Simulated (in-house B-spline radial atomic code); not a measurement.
# Ba²⁰⁺: ionisation energy by several methods

Aim: the ionisation energy of Ba²⁰⁺ by several methods, each as the difference of two self-consistent energies (Ba²⁰⁺ and the next ion, [Ar] 3d10 4s2 4p5).

The numbers are computed with in-house B-spline radial atomic code version 1 (non-relativistic, several functionals, spin-polarised, exact exchange averaged over the configuration; spherical all-electron atom at the radial basis limit), except any that are marked as measured or tabulated.

## (1) The atom as given

| Quantity | Value |
| --- | --- |
| element | barium (Z = 56) |
| charge | +20 |
| electrons | 36 |
| configuration | [Ar] 3d10 4s2 4p6 |
| nucleus | point |

Outer shells as boxes (Hund's rule):

[Ar] 3d10 4s2 4p6
```
[Ar] core
3d [↑↓][↑↓][↑↓][↑↓][↑↓]
4s [↑↓]
4p [↑↓][↑↓][↑↓]
```

Where spins are not typed, each open shell is filled with up spins first.

## (2) PBE0, a global hybrid

Settings of the run:

```ini
Z = 56
electrons = 36.0
configuration = [Ar] 3d10 4s2 4p6
hamiltonian = nr
method = pbe0
spin_polarised = True
exact_exchange = averaged over the configuration
```

Command:

```
$ python run_scf.py task.json out
```

The settings of every run stand in task.json; they run in order.

Results of the run (chosen fields of its result record, rounded):

```text
{
  "status": "converged",
  "scf [iteration, energy, orbital gradient]": [
    [1, -7656.41519745, 3.56],
    [2, -7714.97306293, 1.2],
    [3, -7720.63639275, 0.422],
    [4, -7721.36592204, 0.143],
    [5, -7721.45635286, 0.0473],
    [6, -7721.46647131, 0.000561],
    [7, -7721.46647334, 2.65e-05],
    [8, -7721.46647335, 7.61e-08]
  ],
  "energy [hartree]": {"total": -7721.46647335, "kinetic": 7719.58441475, "nuclear": -17563.3399934, "coulomb": 2294.53852569, "exact_exchange": -42.7066384464, "xc": -129.542781961},
  "orbitals [hartree, bohr; up spins, the down spins are equal]": [
    ["name", "occ", "eps", "<r>", "<r^2>", "<1/r>", "r_max", "density_at_nucleus", "spin_orbit_zeta"],
    ["1s up", 1.0, -1330.7427, 0.027128, 0.00098411, 55.465, 0.017974, 54861.0, "-"],
    ["2s up", 1.0, -222.39799, 0.11626, 0.015864, 12.794, 0.098963, 5822.5, "-"],
    ["2p up", 3.0, -210.9227, 0.098924, 0.011883, 12.799, 0.077303, "-", 8.385],
    ["3s up", 1.0, -62.008521, 0.30332, 0.10481, 4.7627, 0.27854, 1195.5, "-"],
    ["3p up", 3.0, -57.105821, 0.29304, 0.099232, 4.6929, 0.26518, "-", 1.6431],
    ["3d up", 5.0, -48.07645, 0.26315, 0.081322, 4.5696, 0.21416, "-", 0.23565],
    ["4s up", 1.0, -25.225976, 0.64655, 0.46832, 2.1672, 0.6229, 321.51, "-"],
    ["4p up", 3.0, -23.251754, 0.6553, 0.48389, 2.1009, 0.62825, "-", 0.4272]
  ],
  "sum_r [bohr^k]": {"-1": 313.6311, "1": 11.10157, "2": 5.563166},
  "density_at_nucleus [bohr^-3]": 124401.3,
  "spin_density_at_nucleus [bohr^-3]": 0.0,
  "mass_velocity [hartree]": -811.2287,
  "darwin [hartree]": 582.7249,
  "ionisation_energy [hartree]": 23.7039646
}
```

It took 0.27 s on 1 thread, shared host.

The run also solves the next ion with the same method; the record keeps the difference, ionisation_energy.

## (3) r2SCAN0, a global hybrid

Settings: those of step 2 with these lines changed.

```diff
@@ -4,3 +4,3 @@
 hamiltonian = nr
-method = pbe0
+method = r2scan0
 spin_polarised = True
```

Results of the run:

```text
{
  "status": "converged",
  "iterations": 7,
  "energy [hartree]": {"total": -7721.90724379, "kinetic": 7720.03420948, "nuclear": -17563.5939322, "coulomb": 2294.3530302, "exact_exchange": -42.7103192518, "xc": -129.99023204},
  "orbitals [hartree, bohr; up spins, the down spins are equal]": [
    ["name", "occ", "eps", "<r>"],
    ["1s up", 1.0, -1332.3402, 0.027132],
    ["2s up", 1.0, -223.09886, 0.11624],
    ["2p up", 3.0, -211.49067, 0.098936],
    ["3s up", 1.0, -62.328636, 0.30289],
    ["3p up", 3.0, -57.354125, 0.29281],
    ["3d up", 5.0, -48.211185, 0.2632],
    ["4s up", 1.0, -25.302493, 0.64705],
    ["4p up", 3.0, -23.285856, 0.65582]
  ],
  "sum_r [bohr^k]": {"-1": 313.6356, "1": 11.10406, "2": 5.566346},
  "ionisation_energy [hartree]": 23.730112
}
```

Run time: 0.23 s. Hardware: 1 thread, shared host.

Meta-GGA runs start from a PBE run whose iterations are not counted.

## (4) BHandHLYP, a global hybrid

Settings: those of step 3 with these lines changed.

```diff
@@ -4,3 +4,3 @@
 hamiltonian = nr
-method = r2scan0
+method = bhandhlyp
 spin_polarised = True
```

Results of the run:

```text
{
  "status": "converged",
  "iterations": 8,
  "energy [hartree]": {"total": -7722.01096181, "kinetic": 7720.24177099, "nuclear": -17563.959011, "coulomb": 2294.50764376, "exact_exchange": -85.4195864891, "xc": -87.3817790712},
  "orbitals [hartree, bohr; up spins, the down spins are equal]": [
    ["name", "occ", "eps", "<r>"],
    ["1s up", 1.0, -1334.6051, 0.027127],
    ["2s up", 1.0, -223.93911, 0.11623],
    ["2p up", 3.0, -212.28072, 0.098928],
    ["3s up", 1.0, -62.717446, 0.30293],
    ["3p up", 3.0, -57.720064, 0.29272],
    ["3d up", 5.0, -48.523552, 0.26313],
    ["4s up", 1.0, -25.471054, 0.64686],
    ["4p up", 3.0, -23.405247, 0.65614]
  ],
  "sum_r [bohr^k]": {"-1": 313.6421, "1": 11.1043, "2": 5.568587},
  "ionisation_energy [hartree]": 23.6990406
}
```

Run time: 0.18 s. Hardware: 1 thread, shared host.

## (5) Results

| method | rung | total energy (hartree) | ΔSCF (eV) | −ε highest (eV) | ΔSCF less tabulated (eV) |
| --- | --- | --- | --- | --- | --- |
| PBE0 | global hybrid | -7721.4665 | 645.02 | 632.71 (4p up) | -0.98 |
| r2SCAN0 | global hybrid | -7721.9072 | 645.73 | 633.64 (4p up) | -0.27 |
| BHandHLYP | global hybrid | -7722.0110 | 644.88 | 636.89 (4p up) | -1.12 |

The tabulated ionisation energy is 646 ± 4 eV (tabulated theoretical; NIST Atomic Spectra Database). r2SCAN0 comes nearest (-0.27 eV) and BHandHLYP is farthest (-1.12 eV, 0.17 %). The table's own uncertainty is as large as these misses, so the order means little. These runs lack relativity altogether, which can outweigh the gaps between the methods, so the nearest may be so by luck. These runs leave out relativity, which matters at this nuclear charge. Open shells are averaged (over orientations, and over spins where the run is restricted), while tables refer to the lowest levels.

Cost against accuracy (CPU time on one thread of a shared host; * marks runs that also wrote radial tables):

| method | CPU time | miss (eV) |
| --- | --- | --- |
| BHandHLYP | 0.18 s | -1.12 |
| r2SCAN0 | 0.23 s | -0.27 |
| PBE0 | 0.25 s | -0.98 |
